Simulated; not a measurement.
**CsHg2: structure and electronic properties**

This session takes CsHg2 and sets out to relax cell and atoms and compute bands, density of states and charges.

Computed with an electronic-structure code (DFT r2SCAN, scalar-relativistic, plane waves, PAW, unless a step's input says otherwise).

### 1 Starting point

Symmetry: Imma, No. 74, orthorhombic system. Conventional cell: a = 5.525 Å, b = 8.871 Å, c = 9.541 Å, α = 90.00°, β = 90.00°, γ = 90.00°. Cs (site symmetry mm2) is surrounded by 12 Hg at 3.84 to 4.10 Å. Hg (site symmetry m) is surrounded by 4 Hg at 3.18 to 3.42 Å.

Structure file:

```cif
data_structure
_symmetry_space_group_name_H-M 'P 1'
_symmetry_Int_Tables_number 1
_cell_length_a 7.0754
_cell_length_b 7.0754
_cell_length_c 7.0754
_cell_angle_alpha 134.039
_cell_angle_beta 102.362
_cell_angle_gamma 95.207
_cell_volume 233.80
loop_
_atom_site_label
_atom_site_type_symbol
_atom_site_fract_x
_atom_site_fract_y
_atom_site_fract_z
_atom_site_occupancy
Cs1 Cs 0.30858 0.55858 0.75000 1
Cs2 Cs 0.69142 0.44142 0.25000 1
Hg1 Hg 0.90399 0.83330 0.07069 1
Hg2 Hg 0.09601 0.16670 0.92931 1
Hg3 Hg 0.26260 0.83330 0.42931 1
Hg4 Hg 0.73740 0.16670 0.57069 1
```

The structure comes from the Materials Project (structure only).

(A quick probe on a coarse mesh, which set the mesh and smearing, is not shown.)

### 3 Full relaxation

input.yaml

```yaml
crystal:
  lattice:
    - [-2.7623607134, 4.4352735601, 4.7706184734]
    - [2.7623607134, -4.4352735601, 4.7706184734]
    - [2.7623607134, 4.4352735601, -4.7706184734]
  atoms:
    - { symbol: Cs, position: [0.30857682, 0.55857682, 0.75] }
    - { symbol: Cs, position: [0.69142318, 0.44142318, 0.25] }
    - { symbol: Hg, position: [0.9039893, 0.83329548, 0.07069382] }
    - { symbol: Hg, position: [0.0960107, 0.16670451, 0.92930618] }
    - { symbol: Hg, position: [0.26260167, 0.83329548, 0.42930618] }
    - { symbol: Hg, position: [0.73739833, 0.16670451, 0.57069382] }
basis:
  ecutwfc: 500
kpoints:
  mp_grid: { grid: [8, 8, 8] }
hamiltonian:
  xc: r2scan
scf:
  occupations: { method: gaussian, width: 0.1 }
output:
  forces: true
  stress: true
  eigenvalues: true
relax:
  adjacent_minimum: "off"
  f_tol: 0.005
  max_steps: 80
  cell: { stress_tol: 0.05 }
```

Started as:

```sh
> dft run input.yaml --threads 1 --pin off --max-ram 2560MiB --backend cpu --events-out ev --progress --plain --runs-dir out
```

The session goes on with these runs: bands, states and charges.

**Question.** What will these runs give? Wanted: relaxed cell; volume; formation energy; gap; states at the Fermi level; Bader charges.

The runs gave:

| quantity | value |
| --- | --- |
| relaxed cell (conventional) | a = 5.621 Å, b = 8.740 Å, c = 9.372 Å, α = 90.00°, β = 90.00°, γ = 90.00° |
| space group (0.01 Å) | Imma (No. 74) |
| volume | 38.37 Å³/atom |
| formation energy (elements from runs with the same settings, not shown) | -0.29 eV/atom |
| gap | none (metal) |
| states at the Fermi level | 3.51 per eV per cell |
| Bader charges | Cs +0.71, Hg -0.35 e |

In words: Relaxation lowered the volume by 1.5 %. Bands cross the Fermi level: a metal at this level of theory. Bader charges reach 0.7 e, so charge transfer in this metal is strong. Spin-orbit coupling is left out, which matters for the bands of Hg.

Wall-clock times with 6 atoms in the input: r2SCAN single point (2 runs), 21 s to 5.6 min each; r2SCAN cell relaxation, 11 min. They ran on one thread of Intel Xeon Platinum 8488C (Sapphire Rapids). The times give a sense of scale, and aren't a controlled comparison. The hosts were shared, and the program was a development build.
